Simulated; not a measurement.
A run of the program is set up as follows.

The input input.yaml:

```yaml
crystal:
  lattice:
    - [0.0, 2.89287951, 2.89287951]
    - [2.89287951, 0.0, 2.89287951]
    - [2.89287951, 2.89287951, 0.0]
  atoms:
    - { symbol: Mo, position: [0.0, 0.0, 0.0] }
    - { symbol: Se, position: [0.5, 0.5, 0.5] }
hamiltonian:
  xc: { exchange: pbesol, correlation: pbesol, exx: { coeff: 0.25 } }
  pseudopotentials: { kind: paw }
kpoints:
  mp_grid: { grid: [4, 4, 4] }
scf:
  occupations: { method: fermi_dirac, width: 0.05 }
output:
  forces: true
  stress: true
  eigenvalues: true
  write_density: true
  write_potential: true
  elf: true
  volumetric_format: npy
relax:
  f_tol: 0.01
  max_steps: 40
  cell: { stress_tol: 0.05 }
```

Potentials or basis: built-in PAW.

Launch:

```console
$ dft run input.yaml --threads 2 --pin off --max-ram 5632MiB --backend cpu --events-out ev --progress --plain --runs-dir out
```

Q: Estimate the relaxed cell.

A: a = 3.608 Å, b = 3.608 Å, c = 3.608 Å, α = 60.00°, β = 60.00°, γ = 60.00°.

Q: What does it give for the relaxed volume?

A: 16.61 Å³/atom.

The path:
```tsv
step	energy change (eV)	largest force (eV/Å)	volume (Å³)
1	0.0000	0.0000	48.42
2	-1.0875	0.0000	41.68
3	-1.7779	0.0000	35.59
4	-1.8293	0.0000	31.89
5	-1.8609	0.0000	33.21
6	-1.8591	0.0000	33.21
```

Caveat: the k mesh is coarse (spacing up to 0.47 Å⁻¹), so the values aren't converged, least of all with exact exchange; the volume moved by over 15 %; the plane-wave basis is chosen anew once the cell has moved, so the energies of steps on either side of that aren't comparable; the PAW data sets come from PBE, with cores solved anew for the run's functional, which leaves a small shift of forces and pressure.

Time and hardware: a run of the PBEsol0 cell relaxation behind this (2 atoms in its input) took 93 s of wall time on 2 threads of Intel Xeon Platinum 8259CL (Skylake/Cascade Lake), with a peak memory of 0.89 GiB. The host was shared with other jobs. The program was a development build.
